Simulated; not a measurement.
# BrGaHO (SMILES [OH][Ga][Br]) at UB2PLYP/ANO-RCC-VDZP (sfX2C, density fitting with def2-universal-jkfit, def2-SVP-rifit for correlation)

What is the energy difference between two shapes of BrGaHO at UB2PLYP/ANO-RCC-VDZP (sfX2C, density fitting with def2-universal-jkfit, def2-SVP-rifit for correlation)? 

The calculation is run with an electronic-structure code.

## Step 1: Starting point

BrGaHO: 4 atoms, total charge 0, spin state doublet. As SMILES, `[OH][Ga][Br]`. The coordinates come from a PBE0-D4/def2-TZVP relaxation.

Bond lengths: O1–Ga2 1.795 Å, Ga2–Br3 2.313 Å, O1–H4 0.961 Å. Angles: O1–Ga2–Br3 116.0°, Ga2–O1–H4 114.2°.

## Step 2: Energy and forces at UB2PLYP/ANO-RCC-VDZP (sfX2C, density fitting with def2-universal-jkfit, def2-SVP-rifit for correlation)

File in.yaml:

```yaml
basis:
  gaussian:
    orbitals: ANO-RCC-VDZP.json
    fitting: {mean_field: def2-universal-jkfit, correlation: def2-SVP-rifit.json}
crystal:
  periodic: [false, false, false]
  atoms:
    - {symbol: O, position_ang: [-0.945400, 0.045500, -0.527800]}
    - {symbol: Ga, position_ang: [0.607600, 0.441600, 0.280200]}
    - {symbol: Br, position_ang: [1.823300, -1.358700, 1.075700]}
    - {symbol: H, position_ang: [-1.429900, 0.811300, -0.848400]}
total_charge: 0
magnetization: {spin_polarized: true, initial_magnetization: 1}
hamiltonian: {xc: {name: B2PLYP}}
correlation: {frozen_orbitals: {Br: 9, Ga: 9, H: 0, O: 1}}
accuracy: high
output: {forces: true, orbitals: {seedname: orbitals}}
```

The basis set ANO-RCC-VDZP is read from a file made from the Basis Set Exchange's data (not shown).

Started as:

```bash
$ dft run in.yaml --threads 1 --pin off --max-ram 2610MiB --events-out events.jsonl --progress --plain --runs-dir runs
```

The program printed:

```text
Warning: RAYON_NUM_THREADS=1 ignored (pool sized by the plan → 1); use --threads N
Functional definition: B2PLYP
  name "B2PLYP"
  parameter a = 0.53
  parameter c = 0.27
  exchange = (1 - a)*b88_x + a*exact_x
  correlation = (1 - c)*lyp_c + c*(mp2_os + mp2_ss)
627 factors; integrals over basis functions are off by at most 5.8e-2 eV
316 factors; integrals over basis functions are off by at most 1.5e2 eV
mean field evaluation 1: about -125848.8068 eV, gradient 3.5e1 eV
mean field evaluation 2: about -125848.8063 eV, gradient 3.5e1 eV
mean field evaluation 4: about -125853.9652 eV, gradient 3.4e0 eV
mean field evaluation 8: about -125854.0680 eV, gradient 6.6e-2 eV
mean field evaluation 16: about -125854.0681 eV, gradient 1.7e-4 eV
mean field evaluation 32: about -125853.7734 eV, gradient 4.4e0 eV
mean field -125854.06810663 eV, -4625.0516959673 hartree, gradient 3.4e-8 eV, S^2 0.756670; 1 other end points of the search recorded, 0 dependent functions left out
19 core orbitals not correlated: weight in the atoms' cores, before any rotation towards them, 1.000 or more for the frozen orbitals, at most 0.000 for the correlated occupied ones
reference -125854.06812801 eV, -4625.0516967530 hartree; 19, 18 occupied and 35, 36 virtual orbitals, 316 factors
second order -19.31230098 eV of doubles, -0.00000000 eV of singles
the calculation of the forces begins
Total energy: -125859.28244927 eV, -4625.2433195251 hartree
Relativity: scalar
Atom 0 at    -0.945400     0.045500    -0.527800 Å, force     0.133373    -0.418279     0.104300 eV/Å
Atom 1 at     0.607600     0.441600     0.280200 Å, force     0.047278     0.264851     0.005093 eV/Å
Atom 2 at     1.823300    -1.358700     1.075700 Å, force     0.129532    -0.226754     0.087434 eV/Å
Atom 3 at    -1.429900     0.811300    -0.848400 Å, force    -0.310183     0.380183    -0.196827 eV/Å
Dipole moment:    -0.094981     0.648380    -0.101313 e Å
```

Run time: 22 s. Hardware: 1 thread of Intel Xeon 6975P-C (Granite Rapids), shared host; peak memory 0.33 GiB.

## Step 3: The distorted shape

File in.yaml:

```yaml
basis:
  gaussian:
    orbitals: ANO-RCC-VDZP.json
    fitting: {mean_field: def2-universal-jkfit, correlation: def2-SVP-rifit.json}
crystal:
  periodic: [false, false, false]
  atoms:
    - {symbol: O, position_ang: [-0.982114, 0.026929, -0.555285]}
    - {symbol: Ga, position_ang: [0.612824, 0.390914, 0.290170]}
    - {symbol: Br, position_ang: [1.821665, -1.355008, 1.065654]}
    - {symbol: H, position_ang: [-1.371726, 0.784020, -0.880544]}
total_charge: 0
magnetization: {spin_polarized: true, initial_magnetization: 1}
hamiltonian: {xc: {name: B2PLYP}}
correlation: {frozen_orbitals: {Br: 9, Ga: 9, H: 0, O: 1}}
accuracy: high
output: {forces: true, orbitals: {seedname: orbitals}}
```

The basis set ANO-RCC-VDZP is read from a file made from the Basis Set Exchange's data (not shown).

Started as:

```bash
$ dft run in.yaml --threads 1 --pin off --max-ram 2610MiB --events-out events.jsonl --progress --plain --runs-dir runs
```

The program printed, cut to the lines that bear on the results:

```text
Warning: RAYON_NUM_THREADS=1 ignored (pool sized by the plan → 1); use --threads N
[... 2 set-up lines as earlier in the session ...]
[...]
627 factors; integrals over basis functions are off by at most 5.3e-2 eV
316 factors; integrals over basis functions are off by at most 1.5e2 eV
[...]
mean field -125853.93642064 eV, -4625.0468565965 hartree, gradient 4.5e-8 eV, S^2 0.756877; 1 other end points of the search recorded, 0 dependent functions left out
19 core orbitals not correlated: weight in the atoms' cores, before any rotation towards them, 1.000 or more for the frozen orbitals, at most 0.000 for the correlated occupied ones
reference -125853.93644186 eV, -4625.0468573762 hartree; 19, 18 occupied and 35, 36 virtual orbitals, 316 factors
second order -19.23769264 eV of doubles, -0.00000000 eV of singles
[...]
Total energy: -125859.13061887 eV, -4625.2377398606 hartree
Relativity: scalar
Atom 0 at    -0.982114     0.026929    -0.555285 Å, force     2.288083    -2.981944     1.677866 eV/Å
Atom 1 at     0.612824     0.390914     0.290170 Å, force    -0.991885     0.611707    -0.588075 eV/Å
Atom 2 at     1.821665    -1.355008     1.065654 Å, force     0.433650    -0.727165     0.294459 eV/Å
Atom 3 at    -1.371726     0.784020    -0.880544 Å, force    -1.729848     3.097402    -1.384250 eV/Å
Dipole moment:     0.002918     0.586190    -0.056356 e Å
```

Wall time 21 s (1 thread of Intel Xeon 6975P-C (Granite Rapids), shared host); peak memory 0.34 GiB.

## Step 4: Summary of results

Level: UB2PLYP/ANO-RCC-VDZP (sfX2C, density fitting with def2-universal-jkfit, def2-SVP-rifit for correlation), 19 core orbitals frozen.

```
                                                                 quantity           value
                                                first shape: total energy  -4625.24332 Eh
                                               first shape: dipole moment          3.18 D
    first shape: HOMO energy (SCF part's orbitals) (highest over α and β)        -7.72 eV
     first shape: LUMO energy (SCF part's orbitals) (lowest over α and β)        -2.67 eV
                                                        first shape: ⟨S²⟩           0.757
                                    first shape: largest force on an atom      0.529 eV/Å
                                            distorted shape: total energy  -4625.23774 Eh
                                           distorted shape: dipole moment          2.83 D
distorted shape: HOMO energy (SCF part's orbitals) (highest over α and β)        -7.69 eV
 distorted shape: LUMO energy (SCF part's orbitals) (lowest over α and β)        -2.61 eV
                                                    distorted shape: ⟨S²⟩           0.757
                                distorted shape: largest force on an atom      4.116 eV/Å
                                   energy change with the atoms displaced        0.152 eV
```

With the atoms displaced the energy rises by 0.15 eV (14.6 kJ/mol). The first shape isn't relaxed at this level, so the change isn't measured from a minimum. The largest force (first shape) is 0.53 eV/Å: the shape isn't a stationary point for this species at this level. Mulliken charges (first shape) run from -0.54 on O1 to +0.85 on Ga2.
